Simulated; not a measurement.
# HfO2 (111): what the settings of a slab run do

How much do vacuum, thickness, mesh, cutoff and the like matter for a slab of HfO2 (111)? Settings are changed run by run, sound or not.

Computed with an electronic-structure code (DFT PBE, scalar-relativistic, plane waves, PAW, unless a step's input says otherwise).

## Step 1: The structure to begin with

Symmetry: P3m1, No. 156, trigonal system. Conventional cell: a = 3.605 Å, b = 3.605 Å, c = 26.037 Å, α = 90.00°, β = 90.00°, γ = 120.00°. O (site symmetry 3m) has 1 Hf at 2.21 Å as nearest neighbours. O (site symmetry 3m) has 3 Hf at 2.21 Å as nearest neighbours. Around Hf (site symmetry 3m) lie 8 O at 2.21 Å. O (site symmetry 3m) is surrounded by 4 Hf at 2.21 Å. Only part of the 12 independent sites is listed.

Structure file:

```
O Hf
1.0
     3.60456    0.00000    0.00000
    -1.80228    3.12164    0.00000
     0.00000    0.00000   26.03665
O Hf
8 4
Direct
  0.66667 0.33333 0.28806
  0.00000 0.00000 0.34457
  0.33333 0.66667 0.40109
  0.66667 0.33333 0.45761
  0.00000 0.00000 0.51413
  0.33333 0.66667 0.57065
  0.66667 0.33333 0.62717
  0.00000 0.00000 0.68369
  0.66667 0.33333 0.37283
  0.33333 0.66667 0.48587
  0.00000 0.00000 0.59891
  0.66667 0.33333 0.71194
```

It is a (111) slab, 11.0 Å thick as cut, with 15 Å of vacuum; its outer planes are Hf (top) and O (bottom), with the atoms at the bulk's places. The base run, made before with the input below, converged in 20 cycles: energy -67435.0548 eV, largest force 3.751 eV/Å, work function 4.91 eV (top face), 9.41 eV (bottom face), dipole along +c 0.280 e·Å per cell.

input.yaml

```yaml
crystal:
  lattice:
    - [3.6045557009, 0.0, 0.0]
    - [-1.8022778505, 3.1216368064, 0.0]
    - [0.0, 0.0, 26.0366527709]
  atoms:
    - { symbol: O, position: [0.6666666667, 0.3333333333, 0.2880554604] }
    - { symbol: O, position: [0.0, 0.0, 0.3445740043] }
    - { symbol: Hf, position: [0.6666666667, 0.3333333333, 0.3728332762] }
    - { symbol: O, position: [0.3333333333, 0.6666666667, 0.4010925482] }
    - { symbol: O, position: [0.6666666667, 0.3333333333, 0.4576110921] }
    - { symbol: Hf, position: [0.3333333333, 0.6666666667, 0.485870364] }
    - { symbol: O, position: [0.0, 0.0, 0.514129636] }
    - { symbol: O, position: [0.3333333333, 0.6666666667, 0.5706481799] }
    - { symbol: Hf, position: [0.0, 0.0, 0.5989074518] }
    - { symbol: O, position: [0.6666666667, 0.3333333333, 0.6271667238] }
    - { symbol: O, position: [0.0, 0.0, 0.6836852677] }
    - { symbol: Hf, position: [0.6666666667, 0.3333333333, 0.7119445396] }
basis:
  ecutwfc: 420
kpoints:
  mp_grid: { grid: [9, 9, 1] }
hamiltonian:
  xc: pbe
scf:
  occupations: { method: gaussian, width: 0.05 }
output:
  forces: true
  eigenvalues: true
  write_density: true
  write_potential: true
  elf: true
  volumetric_format: npy
efield:
  axis: 3
  dipole_correction: true
  ramp_width: 0.04
```

## Step 2: Try: n_extra_bands = 1

The cell repeats along c, and a dipole correction in the vacuum removes the field between the copies.

input.yaml, as its differences from that of step 1:

```diff
@@ -26,9 +26,7 @@
   occupations: { method: gaussian, width: 0.05 }
+  n_extra_bands: 1
 output:
   forces: true
+  stress: true
   eigenvalues: true
-  write_density: true
-  write_potential: true
-  elf: true
-  volumetric_format: npy
 efield:
```

The run is started by

```console
$ dft run input.yaml --threads 2 --pin off --max-ram 5632MiB --backend cpu --events-out ev --progress --plain --runs-dir out
```

Output, shortened:

```text
[...]
SCF converged after 18 iterations
Free energy (F): -67435.063860 eV
[...]
E sigma→0 (E₀):  -67435.054805 eV
Entropy (-TS):   -0.018111 eV (-1.509 meV/atom)
Fermi energy:    3.833302 eV
Dipole field:    D = 0.172722 V/Å  (p = 0.279644 e·Å, saw-weighted, corrected)
Work function:   Φ+ = 4.9158 eV   Φ− = 9.4130 eV
Levels:          The Fermi level and band energies are counted from a zero that moves with the ramp; work functions are not
[...]
--- Forces (eV/Å), atoms counted from 1 ---
  atom   1  O     -0.00000000    -0.00000000     1.59439820
  atom   2  O     -0.00000000    -0.00000000     1.02257064
  atom   3  Hf     0.00000000     0.00000000    -3.75147018
  atom   4  O     -0.00000000    -0.00000000     0.93691214
  atom   5  O     -0.00000000    -0.00000000     1.01767647
  atom   6  Hf     0.00000000     0.00000000    -1.68582417
  atom   7  O     -0.00000000    -0.00000000     0.89941310
  atom   8  O      0.00000000    -0.00000000     0.87119671
[...]
--- Stress (GPa, compression-positive) ---
       -2.126264      -0.000000       0.000000
       -0.000000      -2.126264      -0.000000
        0.000000      -0.000000      -2.753512
  P = ⅓ Tr σ = -2.3353 GPa (-23.353 kbar)
--- Band table (eV; the first three rows and the last of 12) ---
[...]
```

Run time: 28 s. Hardware: 2 threads of Arm Neoverse V1, shared host; peak memory 0.71 GiB.

From the log: work function 4.92 eV (top face), 9.41 eV (bottom face); dipole along +c 0.280 e·Å per cell.

## Step 3: Try: k mesh 9×9×3

input.yaml, as its differences from that of step 2:

```diff
@@ -21,3 +21,3 @@
 kpoints:
-  mp_grid: { grid: [9, 9, 1] }
+  mp_grid: { grid: [9, 9, 3] }
 hamiltonian:
@@ -26,3 +26,2 @@
   occupations: { method: gaussian, width: 0.05 }
-  n_extra_bands: 1
 output:
```

The run is started by

```console
$ dft run input.yaml --threads 2 --pin off --max-ram 5632MiB --backend cpu --events-out ev --progress --plain --runs-dir out
```

Output, shortened:

```text
Warning: RAYON_NUM_THREADS=2 ignored (pool sized by the plan → 2); use --threads N
[...]
Pseudopotentials: kind: paw
Pseudopotential: O, paw, valence charge 6, recommended cutoff 420 eV (normal), O.paw
Pseudopotential: Hf, paw, valence charge 26, recommended cutoff 420 eV (normal), Hf.paw
Functional definition: PBE
[...]
Crystal: 12 atoms, lattice volume = 292.967 Å³
Basis set: ecut = 420 eV, 5631 PW (Γ), exchange–correlation on 50×50×360 points (8 copies of the dense FFT grid, shifted against one another)
Bands: 92, of which v1, the nominal top of the filled ones, is band 76 counted from 1 (75 counted from 0)
Symmetry: 6 space group operations
Space group: P3m1 (ITA 156), of the structure as read, at distance tolerance 6.6e-5 Å
k-points: 31 of 243 (time reversal used)
[...]
Fermi energy:    3.833315 eV
Dipole field:    D = 0.172636 V/Å  (p = 0.279505 e·Å, saw-weighted, corrected)
Work function:   Φ+ = 4.9170 eV   Φ− = 9.4119 eV
Levels:          The Fermi level and band energies are counted from a zero that moves with the ramp; work functions are not
[...]
--- Forces (eV/Å), atoms counted from 1 ---
  atom   1  O     -0.00000000    -0.00000000     1.59436920
  atom   2  O     -0.00000000    -0.00000000     1.02256613
  atom   3  Hf     0.00000000     0.00000000    -3.75147575
  atom   4  O     -0.00000000    -0.00000000     0.93687443
  atom   5  O     -0.00000000    -0.00000000     1.01769304
  atom   6  Hf     0.00000000     0.00000000    -1.68580809
  atom   7  O     -0.00000000    -0.00000000     0.89935466
  atom   8  O      0.00000000    -0.00000000     0.87124013
[...]
--- Stress (GPa, compression-positive) ---
       -2.126435      -0.000000       0.000000
       -0.000000      -2.126435      -0.000000
        0.000000      -0.000000      -2.753621
  P = ⅓ Tr σ = -2.3355 GPa (-23.355 kbar)
--- Band table (eV; the first three rows and the last of 31) ---
[...]
```

It took 79 s on 2 threads of Arm Neoverse V1, shared host; peak memory 0.94 GiB.

Read from this run: work function 4.92 eV (top face), 9.41 eV (bottom face); dipole along +c 0.280 e·Å per cell.

## Step 4: Setting: dipole ramp at c = 0.662

input.yaml, as its differences from that of step 3:

```diff
@@ -21,3 +21,3 @@
 kpoints:
-  mp_grid: { grid: [9, 9, 3] }
+  mp_grid: { grid: [9, 9, 1] }
 hamiltonian:
@@ -26,2 +26,3 @@
   occupations: { method: gaussian, width: 0.05 }
+  max_iter: 69
 output:
@@ -34 +35,2 @@
   ramp_width: 0.04
+  ramp_position: 0.662
```

The run is started by

```console
$ dft run input.yaml --threads 2 --pin off --max-ram 5632MiB --backend cpu --events-out ev --progress --plain --runs-dir out
```

Output:

```text
Warning: RAYON_NUM_THREADS=2 ignored (pool sized by the plan → 2); use --threads N
Engine: dft, aarch64-unknown-linux-gnu
[... 4 set-up lines as earlier in the session ...]
  parameter kappa = 0.804
  parameter beta = 0.06672455060314922
  exchange = pbe_x(kappa = kappa, mu = beta*pi^2/3)
  correlation = pbe_c(beta = beta)
Crystal: 12 atoms, lattice volume = 292.967 Å³
Basis set: ecut = 420 eV, 5631 PW (Γ), exchange–correlation on 50×50×360 points (8 copies of the dense FFT grid, shifted against one another)
Bands: 92, of which v1, the nominal top of the filled ones, is band 76 counted from 1 (75 counted from 0)
[... 2 set-up lines as earlier in the session ...]
k-points: 12 of 81 (time reversal used)
Non-local potential: O, projectors of the file, l = 0: 2, l = 1: 2, l = 2: 1
Non-local potential: Hf, projectors of the file, l = 0: 3, l = 1: 2, l = 2: 2, l = 3: 3
PAW form: soft (Blöchl's): semilocal exchange-correlation on the pseudo side does not see the compensation charge
PAW one-centre angular grid: O, 110 points (default); XC on 64 Gauss nodes
PAW one-centre angular grid: Hf, 590 points (default); XC on 64 Gauss nodes
Initial density: superposition of atomic densities (neutral atoms: chi_scale 0, normalization atom), corrected by the library's trained network
Initial wavefunctions: pseudopotential atomic-orbital guess
Functional: x = pbe(κ = 0.804, μ = 0.2195149727645171), c = pbe(β = 0.06672455060314922)
Error: efield: ion 10 (O) at fractional coordinate 0.6837 along the field axis lies inside the sawtooth ramp with 2 of the planes that the density is read on at each end, [0.6509, 0.7131] — the ramp must sit in vacuum (an ion there feels the fictitious reversed slope); set or move the ramp (efield.ramp_position / ramp_width) or move the geometry
```

Run time: 0.29 s. Hardware: 2 threads of Arm Neoverse V1, shared host; peak memory 0.39 GiB.

The input was turned down before any cycle.

## Step 5: Try: vacuum of 3 Å

input.yaml

```yaml
crystal:
  lattice:
    - [3.6045557009, 0.0, 0.0]
    - [-1.8022778505, 3.1216368064, 0.0]
    - [0.0, 0.0, 14.0366527709]
  atoms:
    - { symbol: O, position: [0.6666666667, 0.3333333333, 0.1068630837] }
    - { symbol: O, position: [0.0, 0.0, 0.2116995947] }
    - { symbol: Hf, position: [0.6666666667, 0.3333333333, 0.2641178502] }
    - { symbol: O, position: [0.3333333333, 0.6666666667, 0.3165361057] }
    - { symbol: O, position: [0.6666666667, 0.3333333333, 0.4213726167] }
    - { symbol: Hf, position: [0.3333333333, 0.6666666667, 0.4737908722] }
    - { symbol: O, position: [0.0, 0.0, 0.5262091278] }
    - { symbol: O, position: [0.3333333333, 0.6666666667, 0.6310456388] }
    - { symbol: Hf, position: [0.0, 0.0, 0.6834638943] }
    - { symbol: O, position: [0.6666666667, 0.3333333333, 0.7358821498] }
    - { symbol: O, position: [0.0, 0.0, 0.8407186608] }
    - { symbol: Hf, position: [0.6666666667, 0.3333333333, 0.8931369163] }
basis:
  ecutwfc: 420
kpoints:
  mp_grid: { grid: [9, 9, 1] }
hamiltonian:
  xc: pbe
scf:
  occupations: { method: gaussian, width: 0.05 }
  max_iter: 56
output:
  forces: true
  stress: true
  eigenvalues: true
efield:
  axis: 3
  dipole_correction: true
  ramp_width: 0.04
```

The run is started by

```console
$ dft run input.yaml --threads 2 --pin off --max-ram 5632MiB --backend cpu --events-out ev --progress --plain --runs-dir out
```

Output:

```text
Warning: RAYON_NUM_THREADS=2 ignored (pool sized by the plan → 2); use --threads N
[... 9 set-up lines as earlier in the session ...]
Crystal: 12 atoms, lattice volume = 157.942 Å³
Basis set: ecut = 420 eV, 3059 PW (Γ), exchange–correlation on 50×50×192 points (8 copies of the dense FFT grid, shifted against one another)
Bands: 92, of which v1, the nominal top of the filled ones, is band 76 counted from 1 (75 counted from 0)
[... 1 set-up line as earlier in the session ...]
Space group: P3m1 (ITA 156), of the structure as read, at distance tolerance 5.4e-5 Å
k-points: 12 of 81 (time reversal used)
[... 8 set-up lines as earlier in the session ...]
SCF iter   1: F=—  HF=-69310.326415 eV  |F-HF|=—  |Δ(HF+E_count)|=         —  Δρ=1.53e0  dr2=4.46e4  ethr=1.77e-3  p=6.541 e·Å  D=7.49e0 V/Å  ΔV_dip=-105.19 eV  dr2_dipole=1.01e5  V_vac-E_F(+/−)=-44.82/60.64 eV  ⟨swp⟩=41.4  Hψ=19717  notcnv=0  defer=71
efield: sawtooth ramp at fractional position 0.9800 (placed from the atoms, in the widest stretch of the axis that holds none; the zero of the levels goes with the place), width 0.0400; the density the first Hamiltonian is built on has a dipole p = 6.541 e·Å; the dipole correction subtracts the counter field D = 7.49e0 V/Å, which shifts the + side's vacuum level by -105.19 eV against the − side's; the planar-averaged density in the ramp window peaks in size at 1.6e0 e/Å³
preconditioner: auto → LDOS  [insulator: Δε(μ)=0.074 eV  Ē_g=18.098 eV  σ=0.050 eV  W_gap=0.69  n_scr=66 (ndim 8)  ℏωp=30.9 eV  f_vac=0.133  D(μ)=2.82/eV (n_scr^D=8)  ε∞_Penn≈3.9  β→1.0]
SCF iter   2: F=—  HF=-206462.151883 eV  |F-HF|=—  |Δ(HF+E_count)|=    1.37e5  Δρ=4.19e0  dr2=1.93e5  ethr=1.77e-3  p=-65.662 e·Å  D=-7.52e1 V/Å  ΔV_dip=1055.94 eV  dr2_dipole=2.91e5  V_vac-E_F(+/−)=686.63/-426.29 eV  ⟨swp⟩=46.0  Hψ=76807  notcnv=919  defer=185  recentre
SCF iter   3: F=—  HF=-88481.903541 eV  |F-HF|=—  |Δ(HF+E_count)|=    1.18e5  Δρ=3.02e0  dr2=1.75e5  ethr=1.77e-3  p=-21.012 e·Å  D=-2.41e1 V/Å  ΔV_dip=337.90 eV  dr2_dipole=2.74e5  V_vac-E_F(+/−)=343.67/7.80 eV  ⟨swp⟩=46.0  Hψ=44392  notcnv=150  defer=185
SCF iter   4: F=—  HF=-71204.842701 eV  |F-HF|=—  |Δ(HF+E_count)|=    1.73e4  Δρ=1.60e0  dr2=4.66e4  ethr=1.77e-3  p=-3.243 e·Å  D=-3.72e0 V/Å  ΔV_dip=52.16 eV  dr2_dipole=3.13e3  V_vac-E_F(+/−)=98.73/63.49 eV  ⟨swp⟩=40.7  Hψ=38208  notcnv=0  defer=186
SCF iter   5: F=—  HF=-68811.079519 eV  |F-HF|=—  |Δ(HF+E_count)|=    2.39e3  Δρ=9.48e-1  dr2=9.21e3  ethr=1.77e-3  p=-1.640 e·Å  D=-1.88e0 V/Å  ΔV_dip=26.38 eV  dr2_dipole=6.52e2  V_vac-E_F(+/−)=45.84/32.83 eV  ⟨swp⟩=25.2  Hψ=24106  notcnv=0  defer=143
SCF iter   6: F=—  HF=-70081.466616 eV  |F-HF|=—  |Δ(HF+E_count)|=    1.27e3  Δρ=1.61e0  dr2=5.74e4  ethr=1.77e-3  p=-5.577 e·Å  D=-6.39e0 V/Å  ΔV_dip=89.68 eV  dr2_dipole=9.35e4  V_vac-E_F(+/−)=81.54/-1.24 eV  ⟨swp⟩=45.8  Hψ=36659  notcnv=17  defer=82  recentre
SCF iter   7: F=—  HF=-68965.254083 eV  |F-HF|=—  |Δ(HF+E_count)|=    1.12e3  Δρ=1.03e0  dr2=1.84e4  ethr=1.77e-3  p=-3.791 e·Å  D=-4.34e0 V/Å  ΔV_dip=60.96 eV  dr2_dipole=2.66e4  V_vac-E_F(+/−)=56.84/2.51 eV  ⟨swp⟩=16.0  Hψ=10698  notcnv=0  defer=68
SCF iter   8: F=—  HF=-67976.867305 eV  |F-HF|=—  |Δ(HF+E_count)|=    9.88e2  Δρ=6.87e-1  dr2=6.84e3  ethr=1.77e-3  p=-0.489 e·Å  D=-5.61e-1 V/Å  ΔV_dip=7.87 eV  dr2_dipole=4.05e3  V_vac-E_F(+/−)=28.68/31.59 eV  ⟨swp⟩=25.8  Hψ=22400  notcnv=0  defer=140
SCF iter   9: F=—  HF=-70723.176241 eV  |F-HF|=—  |Δ(HF+E_count)|=    2.75e3  Δρ=1.62e0  dr2=4.69e4  ethr=1.77e-3  p=4.034 e·Å  D=4.62e0 V/Å  ΔV_dip=-64.88 eV  dr2_dipole=6.43e4  V_vac-E_F(+/−)=-11.89/64.66 eV  ⟨swp⟩=33.6  Hψ=27160  notcnv=1  defer=185  recentre
SCF iter  10: F=—  HF=-67781.324513 eV  |F-HF|=—  |Δ(HF+E_count)|=    2.94e3  Δρ=5.96e-1  dr2=5.15e3  ethr=1.77e-3  p=0.369 e·Å  D=4.23e-1 V/Å  ΔV_dip=-5.93 eV  dr2_dipole=4.17e3  V_vac-E_F(+/−)=7.25/21.37 eV  ⟨swp⟩=20.2  Hψ=18936  notcnv=0  defer=129
Error: SIGTERM received: cancelled by the caller after 10 completed SCF iterations
```

It took 2 min on 2 threads of Arm Neoverse V1, shared host.

It was stopped at the time limit.

## Step 6: Try: occupations gaussian 0.5 eV

input.yaml

```yaml
crystal:
  lattice:
    - [3.6045557009, 0.0, 0.0]
    - [-1.8022778505, 3.1216368064, 0.0]
    - [0.0, 0.0, 26.0366527709]
  atoms:
    - { symbol: O, position: [0.6666666667, 0.3333333333, 0.2880554604] }
    - { symbol: O, position: [0.0, 0.0, 0.3445740043] }
    - { symbol: Hf, position: [0.6666666667, 0.3333333333, 0.3728332762] }
    - { symbol: O, position: [0.3333333333, 0.6666666667, 0.4010925482] }
    - { symbol: O, position: [0.6666666667, 0.3333333333, 0.4576110921] }
    - { symbol: Hf, position: [0.3333333333, 0.6666666667, 0.485870364] }
    - { symbol: O, position: [0.0, 0.0, 0.514129636] }
    - { symbol: O, position: [0.3333333333, 0.6666666667, 0.5706481799] }
    - { symbol: Hf, position: [0.0, 0.0, 0.5989074518] }
    - { symbol: O, position: [0.6666666667, 0.3333333333, 0.6271667238] }
    - { symbol: O, position: [0.0, 0.0, 0.6836852677] }
    - { symbol: Hf, position: [0.6666666667, 0.3333333333, 0.7119445396] }
basis:
  ecutwfc: 420
kpoints:
  mp_grid: { grid: [9, 9, 1] }
hamiltonian:
  xc: pbe
scf:
  occupations: { method: gaussian, width: 0.5 }
output:
  forces: true
  stress: true
  eigenvalues: true
efield:
  axis: 3
  dipole_correction: true
  ramp_width: 0.04
```

The run is started by

```console
$ dft run input.yaml --threads 2 --pin off --max-ram 5632MiB --backend cpu --events-out ev --progress --plain --runs-dir out
```

Output, shortened:

```text
[...]
SCF converged after 12 iterations
Free energy (F): -67435.576984 eV
[...]
E sigma→0 (E₀):  -67435.183552 eV
Entropy (-TS):   -0.786863 eV (-65.572 meV/atom)
Fermi energy:    4.009677 eV
Dipole field:    D = 0.181242 V/Å  (p = 0.293438 e·Å, saw-weighted, corrected)
Work function:   Φ+ = 4.5750 eV   Φ− = 9.2940 eV
Levels:          The Fermi level and band energies are counted from a zero that moves with the ramp; work functions are not
[...]
--- Forces (eV/Å), atoms counted from 1 ---
  atom   1  O     -0.00000000    -0.00000000     1.40750176
  atom   2  O     -0.00000000    -0.00000000     0.84858601
  atom   3  Hf     0.00000000     0.00000000    -3.39474776
  atom   4  O     -0.00000000    -0.00000000     1.00451047
  atom   5  O     -0.00000000    -0.00000000     1.05746863
  atom   6  Hf     0.00000000     0.00000000    -1.85490962
  atom   7  O     -0.00000000    -0.00000000     0.96650169
  atom   8  O      0.00000000    -0.00000000     0.93364958
[...]
--- Stress (GPa, compression-positive) ---
       -1.963961      -0.000000       0.000000
       -0.000000      -1.963961      -0.000000
        0.000000      -0.000000      -2.512767
  P = ⅓ Tr σ = -2.1469 GPa (-21.469 kbar)
--- Band table (eV; the first three rows and the last of 12) ---
[...]
```

Run time: 23 s. Hardware: 2 threads of Arm Neoverse V1, shared host; peak memory 0.73 GiB.

From the log: work function 4.58 eV (top face), 9.29 eV (bottom face); dipole along +c 0.293 e·Å per cell.

## Step 7: Setting: cutoff 300 eV

input.yaml, as its differences from that of step 6:

```diff
@@ -19,3 +19,3 @@
 basis:
-  ecutwfc: 420
+  ecutwfc: 300
 kpoints:
@@ -25,3 +25,3 @@
 scf:
-  occupations: { method: gaussian, width: 0.5 }
+  occupations: { method: gaussian, width: 0.05 }
 output:
```

The run is started by

```console
$ dft run input.yaml --threads 2 --pin off --max-ram 5632MiB --backend cpu --events-out ev --progress --plain --runs-dir out
```

Output, shortened:

```text
Warning: basis.ecutwfc = 300 eV is below the records' recommended 420 eV, and the density's cutoff is lower with it unless basis.ecutrho_ratio is high enough to keep the records' density cutoff: compare with a run at a higher cutoff
Warning: RAYON_NUM_THREADS=2 ignored (pool sized by the plan → 2); use --threads N
[...]
[... 4 set-up lines as earlier in the session ...]
[...]
Crystal: 12 atoms, lattice volume = 292.967 Å³
Basis set: ecut = 300 eV, 3421 PW (Γ), exchange–correlation on 48×48×300 points (8 copies of the dense FFT grid, shifted against one another)
Bands: 92, of which v1, the nominal top of the filled ones, is band 76 counted from 1 (75 counted from 0)
[... 2 set-up lines as earlier in the session ...]
k-points: 12 of 81 (time reversal used)
[...]
SCF converged after 24 iterations
Free energy (F): -67431.214395 eV
[...]
E sigma→0 (E₀):  -67431.204743 eV
Entropy (-TS):   -0.019304 eV (-1.609 meV/atom)
Fermi energy:    3.813958 eV
Dipole field:    D = 0.173569 V/Å  (p = 0.281015 e·Å, saw-weighted, corrected)
Work function:   Φ+ = 4.9244 eV   Φ− = 9.4436 eV
Levels:          The Fermi level and band energies are counted from a zero that moves with the ramp; work functions are not
[...]
--- Forces (eV/Å), atoms counted from 1 ---
  atom   1  O     -0.00000000    -0.00000000     1.59581373
  atom   2  O     -0.00000000    -0.00000000     1.08794618
  atom   3  Hf     0.00000000     0.00000000    -3.69880316
  atom   4  O     -0.00000000    -0.00000000     0.94035036
  atom   5  O     -0.00000000    -0.00000000     1.01988935
  atom   6  Hf     0.00000000     0.00000000    -1.69285277
  atom   7  O     -0.00000000    -0.00000000     0.90051787
  atom   8  O      0.00000000    -0.00000000     0.87402685
[...]
--- Stress (GPa, compression-positive) ---
       -2.719496      -0.000000       0.000000
       -0.000000      -2.719496      -0.000000
        0.000000      -0.000000      -3.305106
  P = ⅓ Tr σ = -2.9147 GPa (-29.147 kbar)
--- Band table (eV; the first three rows and the last of 12) ---
[...]
```

Wall time 21 s (2 threads of Arm Neoverse V1, shared host); peak memory 0.55 GiB.

Read from this run: work function 4.92 eV (top face), 9.44 eV (bottom face); dipole along +c 0.281 e·Å per cell.

[end of part 1 of 2]
